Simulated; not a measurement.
**CO on a Na(110) slab cut from the Im-3m phase: a line through a two-coordinate scan**

Program: an electronic-structure code. Level of theory: DFT PBE, scalar-relativistic, plane waves, PAW. These are calculated values, not measurements.

## (1) The starting structure

Symmetry: P1, No. 1, triclinic system. Conventional cell: a = 7.267 Å, b = 7.267 Å, c = 20.967 Å, α = 90.00°, β = 90.00°, γ = 109.47°. Around Na (site symmetry 1) lie 6 Na at 3.63 Å. Na (site symmetry 1) has 6 Na at 3.63 Å and 1 O at 4.14 Å as nearest neighbours. Around Na (site symmetry 1) lie 1 C at 1.94 Å. Around Na (site symmetry 1) lie 1 C at 2.55 Å and 1 O at 2.71 Å. Na (site symmetry 1) has 1 O at 2.19 Å as nearest neighbours. Na (site symmetry 1) has 6 Na at 3.63 Å and 1 O at 3.72 Å as nearest neighbours.

As a file:

```xyz
10
Lattice="7.2665 0.0000 0.0000 -2.4222 6.8509 0.0000 0.0000 0.0000 20.9665" Properties=species:S:1:pos:R:3 pbc="T T T"
Na    1.2111    1.7127    4.0000
Na    0.0000    5.1382    4.0000
Na    4.8443    1.7127    4.0000
Na    3.6333    5.1382    4.0000
Na    0.0000    0.0000    6.9665
Na   -1.2111    3.4255    6.9665
Na    3.6333    0.0000    6.9665
Na    2.4222    3.4255    6.9665
C    -1.3274    5.7091    8.0865
O    -0.2874    5.7091    8.0865
```

This is the start of the line's first point, built on a substrate relaxed beforehand with the same method.

## (2) Plan of the line

Atoms count from 1 in the order of the input.

CO lies flat over one site of a rigid substrate while its bond length and height are varied.

The axes are (1) distance C9-O10: 8 values from 1.040 to 3.040 Å; (2) height of the CO axis above the plane of Na5: 8 values from 0.80 to 3.60 Å.

Nothing else is relaxed. Points are written as (first, second).

## (3) Point (1.040 Å, 1.12 Å)

The cell repeats along c, and a dipole correction in the vacuum removes the field between the copies.

File input.yaml:

```yaml
crystal:
  lattice:
    - [7.2665057608, 0.0, 0.0]
    - [-2.4221685869, 6.850927332, 0.0]
    - [0.0, 0.0, 20.9665385532]
  atoms:
    - { symbol: Na, position: [0.25, 0.25, 0.19078018] }
    - { symbol: Na, position: [0.25, 0.75, 0.19078018] }
    - { symbol: Na, position: [0.75, 0.25, 0.19078018] }
    - { symbol: Na, position: [0.75, 0.75, 0.19078018] }
    - { symbol: Na, position: [0.0, 0.0, 0.3322693699] }
    - { symbol: Na, position: [0.0, 0.5, 0.3322693699] }
    - { symbol: Na, position: [0.5, 0.0, 0.3322693699] }
    - { symbol: Na, position: [0.5, 0.5, 0.3322693699] }
    - { symbol: C, position: [0.0951054491, 0.8333333333, 0.3856878203] }
    - { symbol: O, position: [0.2382278843, 0.8333333333, 0.3856878203] }
basis:
  ecutwfc: 420
kpoints:
  mp_grid: { grid: [4, 4, 1] }
hamiltonian:
  xc: pbe
scf:
  occupations: { method: gaussian, width: 0.1 }
output:
  forces: true
  eigenvalues: true
efield:
  axis: 3
  dipole_correction: true
  ramp_width: 0.04
```

Started as:

```sh
$ dft run input.yaml --threads 4 --pin off --max-ram 12288MiB --backend cpu --events-out ev --progress --plain --runs-dir out
```

**Question.** How long does this run take on 4 threads of Arm Neoverse V1, shared host, and how much memory does it need?

About 11 s, with a peak of 1.5 GiB.
